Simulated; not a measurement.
# HNCO (isocyanic acid): B2PLYP/def2-TZVPP

What is the electronic atomisation energy of HNCO (isocyanic acid) at B2PLYP/def2-TZVPP? 

The results are computed with an electronic-structure code.

46 further runs of the same task are left out: 46 set aside as unsound or not needed.

### 1 Starting point

HNCO: 4 atoms, total charge 0, spin state singlet. SMILES: `N=C=O`. Geometry: relaxed at PBE0-D4/def2-TZVP.

Bond lengths: N1–C2 1.208 Å, C2–O3 1.161 Å, N1–H4 1.004 Å. Angles: N1–C2–O3 173.0°, C2–N1–H4 125.4°.

### 2 A single-point energy at B2PLYP/def2-TZVPP

input.yaml reads:

```yaml
crystal:
  periodic: [false, false, false]
  atoms:
    - symbol: "N"
      position_ang: [0.505000, -0.390800, -0.422600]
    - symbol: C
      position_ang: [-0.462300, 0.160800, 0.046400]
    - symbol: O
      position_ang: [-1.461800, 0.645200, 0.383400]
    - symbol: H
      position_ang: [1.419000, -0.415200, -0.007200]
basis:
  gaussian:
    orbitals: def2-TZVPP
hamiltonian:
  xc: {name: B2PLYP}
correlation:
  frozen_orbitals: {C: 1, H: 0, "N": 1, O: 1}
accuracy: high
output: {orbitals: {seedname: orbitals}}
```

Command:

```sh
$ dft run input.yaml --threads 1 --pin off --max-ram 3480MiB --events-out events.jsonl --progress --plain --runs-dir runs
```

Log:

```text
Warning: RAYON_NUM_THREADS=1 ignored (pool sized by the plan → 1); use --threads N
Functional definition: B2PLYP
  name "B2PLYP"
  parameter a = 0.53
  parameter c = 0.27
  exchange = (1 - a)*b88_x + a*exact_x
  correlation = (1 - c)*lyp_c + c*(mp2_os + mp2_ss)
1681 factors; integrals over basis functions are off by at most 3.4e-9 eV
mean field evaluation 1: about -4580.3526 eV, gradient 4.6e1 eV
mean field evaluation 2: about -4580.3549 eV, gradient 4.6e1 eV
mean field evaluation 4: about -4583.7026 eV, gradient 4.4e0 eV
mean field evaluation 8: about -4583.7426 eV, gradient 2.0e-1 eV
mean field evaluation 16: about -4583.7427 eV, gradient 1.2e-5 eV
mean field -4583.74272352 eV, -168.4494381169 hartree, gradient 3.6e-8 eV, S^2 0.000000; 0 other end points of the search recorded, 0 dependent functions left out
3 core orbitals not correlated: weight in the atoms' cores, before any rotation towards them, 1.000 or more for the frozen orbitals, at most 0.000 for the correlated occupied ones
reference -4583.74274200 eV, -168.4494387960 hartree; 8, 8 occupied and 96, 96 virtual orbitals, 1681 factors
second order -19.25240243 eV of doubles, -0.00000000 eV of singles
Total energy: -4588.94089065 eV, -168.6404672357 hartree
```

Run time: 5.7 s. Hardware: 1 thread of Arm Neoverse V1, shared host; peak memory 0.23 GiB.

### 3 The C atom at the same level

input.yaml reads:

```yaml
crystal:
  periodic: [false, false, false]
  atoms:
    - {symbol: C, position_ang: [0.000000, 0.000000, 0.000000]}
basis:
  gaussian:
    orbitals: def2-TZVPP
magnetization:
  spin_polarized: true
  initial_magnetization: 2
hamiltonian:
  xc: {name: B2PLYP}
accuracy: high
correlation:
  frozen_orbitals: {C: 1}
```

Run the same way, it converges to -37.82703 Eh (log not shown).

### 4 The H atom, same level

run.yaml reads:

```yaml
crystal:
  periodic: [false, false, false]
  atoms:
    - symbol: H
      position_ang: [0.000000, 0.000000, 0.000000]
basis:
  gaussian:
    orbitals: def2-TZVPP
accuracy: high
hamiltonian:
  xc: {name: B2PLYP}
magnetization:
  spin_polarized: true
  initial_magnetization: 1
correlation:
  frozen_orbitals: {H: 0}
```

Command:

```sh
$ dft run run.yaml --threads 1 --pin off --max-ram 3480MiB --events-out events.jsonl --progress --plain --runs-dir runs
```

Log:

```text
Warning: RAYON_NUM_THREADS=1 ignored (pool sized by the plan → 1); use --threads N
Functional definition: B2PLYP
  name "B2PLYP"
  parameter a = 0.53
  parameter c = 0.27
  exchange = (1 - a)*b88_x + a*exact_x
  correlation = (1 - c)*lyp_c + c*(mp2_os + mp2_ss)
92 factors; integrals over basis functions are off by at most 9.3e-10 eV
mean field evaluation 1: about -13.5553 eV, gradient 9.2e-1 eV
mean field evaluation 2: about -13.5550 eV, gradient 9.2e-1 eV
mean field evaluation 4: about -13.5680 eV, gradient 4.0e-3 eV
mean field evaluation 8: about -13.5679 eV, gradient 2.0e-8 eV
mean field -13.56793857 eV, -0.4986125459 hartree, gradient 1.1e-8 eV, S^2 0.750000; 0 other end points of the search recorded, 0 dependent functions left out
reference -13.56795340 eV, -0.4986130906 hartree; 1, 0 occupied and 13, 14 virtual orbitals, 92 factors
second order 0.00000000 eV of doubles, -0.00000000 eV of singles
Total energy: -13.56795340 eV, -0.4986130906 hartree
```

It took 0.14 s on 1 thread of Arm Neoverse V1, shared host.

### 5 The N atom

job.yaml reads:

```yaml
crystal:
  periodic: [false, false, false]
  atoms:
    - {symbol: N, position_ang: [0.000000, 0.000000, 0.000000]}
basis:
  gaussian:
    orbitals: def2-TZVPP
magnetization:
  spin_polarized: true
  initial_magnetization: 3
hamiltonian:
  xc: {name: B2PLYP}
correlation:
  frozen_orbitals: {"N": 1}
accuracy: high
```

Run the same way, it converges to -54.56930 Eh (log not shown).

### 6 The O atom, same level

job.yaml reads:

```yaml
crystal:
  periodic: [false, false, false]
  atoms:
    - {symbol: O, position_ang: [0.000000, 0.000000, 0.000000]}
basis:
  gaussian:
    orbitals: def2-TZVPP
magnetization:
  spin_polarized: true
  initial_magnetization: 2
hamiltonian:
  xc: {name: B2PLYP}
correlation:
  frozen_orbitals: {O: 1}
accuracy: high
```

Run the same way, it converges to -75.05191 Eh (log not shown).

### 7 Outcome

At B2PLYP/def2-TZVPP, 3 core orbitals frozen:

| quantity | value |
| --- | --- |
| molecule: total energy | -168.64047 Eh |
| molecule: HOMO energy (SCF part's orbitals) | -10.14 eV |
| molecule: LUMO energy (SCF part's orbitals) | 1.53 eV |
| molecule: HOMO–LUMO gap (SCF part's orbitals) | 11.67 eV |
| C atom: total energy | -37.82703 Eh |
| C atom: ⟨S²⟩ | 2.006 |
| H atom: total energy | -0.49861 Eh |
| H atom: ⟨S²⟩ | 0.750 |
| N atom: total energy | -54.56930 Eh |
| N atom: ⟨S²⟩ | 3.755 |
| O atom: total energy | -75.05191 Eh |
| O atom: ⟨S²⟩ | 2.005 |
| electronic atomisation energy | 18.874 eV |

**Reading.** Taking the molecule apart into free atoms costs 18.87 eV (1821 kJ/mol), before zero-point energy and without spin-orbit coupling.
